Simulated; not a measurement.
# AsH4NS: rigid torsion scan, by script

A script is to give a rigid torsion scan; the system is AsH4NS. SMILES: N[AsH]S.

All numbers are computed with an electronic-structure code through its Python package. Level of theory: B3LYP/def2-SVP.

## (1) The structure

Bond lengths: N1–As2 1.860 Å, As2–S3 2.245 Å, N1–H4 0.996 Å, N1–H5 1.097 Å, As2–H6 1.581 Å, S3–H7 1.452 Å. Angles: N1–As2–S3 89.9°, N1–As2–H6 92.2°, S3–As2–H6 92.9°, As2–N1–H4 109.3°, As2–N1–H5 107.2°, H4–N1–H5 104.9°, As2–S3–H7 92.8°.

The script holds or builds the structure itself.

## (2) Script

File torsion.py:

```python
"""Energy of AsH4NS as one group turns about a bond."""

import dft as az
from ase import Atoms

atoms = Atoms(["N", "As", "S", "H", "H", "H", "H"], positions=[
    (-0.8539, 0.4784, -0.8466),
    (-0.2626, -0.0878, 0.8238),
    (1.3775, -1.2647, -0.159),
    (-1.3838, -0.2493, -1.2729),
    (-1.5733, 1.2899, -0.6785),
    (0.6516, 1.1896, 1.001),
    (2.1057, -1.4242, 1.0865),
])

# relax first, so that the scan starts from a minimum
first = (
    az.Crystal.molecule_from_ase(atoms).calculation()
    .basis(gaussian="def2-SVP")
    .functional("b3lyp")
    .relax(force_tolerance=0.02, max_steps=80)
)
atoms.positions = first.run(threads=1).report["positions_ang"]

start = atoms.get_dihedral(2, 1, 0, 3)
energies = {}
for turn in range(0, 360, 30):
    turned = atoms.copy()
    turned.set_dihedral(2, 1, 0, 3, start + turn, indices=[0, 3, 4])
    setup = (
        az.Crystal.molecule_from_ase(turned).calculation()
        .basis(gaussian="def2-SVP")
        .functional("b3lyp")
    )
    energies[round((start + turn) % 360)] = setup.run(threads=1).report["free_energy_ev"]
floor = min(energies.values())
print("dihedral S2-As1-N0-H3 (deg)   E - E(min) (eV)")
for angle, e in sorted(energies.items()):
    print(f"{angle:8d} {(e - floor):14.3f}  " + "#" * int(30 * (e - floor) / max(max(energies.values()) - floor, 1e-9)))
```

## (3) Launch

Started as:

```
python torsion.py
```

Log:

```text
dihedral S2-As1-N0-H3 (deg)   E - E(min) (eV)
      24          0.260  ####################
      54          0.083  ######
      84          0.000
     114          0.087  ######
     144          0.279  #####################
     174          0.388  ##############################
     204          0.326  #########################
     234          0.217  ################
     264          0.180  #############
     294          0.237  ##################
     324          0.341  ##########################
     354          0.376  #############################
```

Run time: 2.1 min. Hardware: 1 thread of Arm Neoverse V1, shared host; peak memory 0.25 GiB.

## (4) Path of the relaxation of run 0

Step by step:

| step | energy from step 1 (eV) | largest force component (eV/Å) |
| --- | --- | --- |
| 1 | 0.0000 | 3.0245 |
| 2 | -0.2376 | 0.6846 |
| 3 | -0.3368 | 0.3014 |
| 4 | -0.3713 | 0.2657 |
| 5 | -0.4431 | 0.3605 |
| 6 | -0.4913 | 0.2732 |
| 7 | -0.5085 | 0.1939 |
| 8 | -0.4605 | 1.3891 |
| 9 | -0.5308 | 0.1376 |
| 10 | -0.5424 | 0.3468 |
| 11 | -0.5459 | 0.7617 |
| 12 | -0.5712 | 0.3693 |
| 13 | -0.5666 | 0.8351 |
| 14 | -0.5817 | 0.1097 |
| 15 | -0.5861 | 0.0964 |
| 16 | -0.5920 | 0.3892 |
| 17 | -0.6345 | 0.9902 |
| 18 | -0.5444 | 3.0168 |
| 19 | -0.6861 | 0.4146 |
| 20 | -0.7088 | 0.1136 |
| 21 | -0.7105 | 0.1897 |
| 22 | -0.7128 | 0.0905 |
| 23 | -0.7136 | 0.0247 |
| 24 | -0.7135 | 0.0302 |
| 25 | -0.7137 | 0.0072 |

Step 1 is the start. Steps 8, 13, 18, 24 were tried and not accepted.

Before: Bond lengths: N1–As2 1.860 Å, As2–S3 2.245 Å, N1–H4 0.996 Å, N1–H5 1.097 Å, As2–H6 1.581 Å, S3–H7 1.452 Å. Angles: N1–As2–S3 89.9°, N1–As2–H6 92.2°, S3–As2–H6 92.9°, As2–N1–H4 109.3°, As2–N1–H5 107.2°, H4–N1–H5 104.9°, As2–S3–H7 92.8°.

After: Bond lengths: N1–As2 1.851 Å, As2–S3 2.312 Å, N1–H4 1.019 Å, N1–H5 1.020 Å, As2–H6 1.528 Å, S3–H7 1.354 Å. Angles: N1–As2–S3 106.8°, N1–As2–H6 93.7°, S3–As2–H6 90.0°, As2–N1–H4 112.1°, As2–N1–H5 116.0°, H4–N1–H5 108.8°, As2–S3–H7 94.1°.

Run 0 is this relaxation; the runs after it count from 1.

## (5) The runs side by side

From the records of these 12 runs:

| run | turn (°) | energy from run 1 (eV) | SCF cycles | CPU time (s) |
| --- | --- | --- | --- | --- |
| 1 | 0 | 0.0000 | 17 | 2.6 |
| 2 | 30 | 0.0871 | 17 | 2.5 |
| 3 | 60 | 0.2788 | 17 | 2.7 |
| 4 | 90 | 0.3880 | 17 | 2.5 |
| 5 | 120 | 0.3259 | 17 | 2.5 |
| 6 | 150 | 0.2171 | 17 | 2.5 |
| 7 | 180 | 0.1799 | 17 | 2.5 |
| 8 | 210 | 0.2372 | 17 | 2.5 |
| 9 | 240 | 0.3415 | 18 | 2.5 |
| 10 | 270 | 0.3757 | 18 | 2.6 |
| 11 | 300 | 0.2598 | 17 | 2.6 |
| 12 | 330 | 0.0834 | 17 | 2.5 |

## (6) Outcome

| quantity | value |
| --- | --- |
| runs compared | 12 |
| range of energy | 0.388 eV |
| lowest point, turn (°) | 0 |

The lowest point is at 84° and the highest at 174°, 0.388 eV (37.4 kJ/mol) above it, with the rest of the molecule held. Run 0: After 20 moves the largest shift is 1.073 Å, of atom 5 (H). So large a move can change the bonding: the results belong to the relaxed structure. The scan is rigid and the energies are electronic, in a modest basis. With rigid groups the curve can differ much from the relaxed path, the start wasn't checked as a minimum of this torsion, and equivalent turns needn't return to the same energy. b3lyp holds the VWN-RPA fit, as in Gaussian; the form of ORCA and Turbomole is b3lyp5.
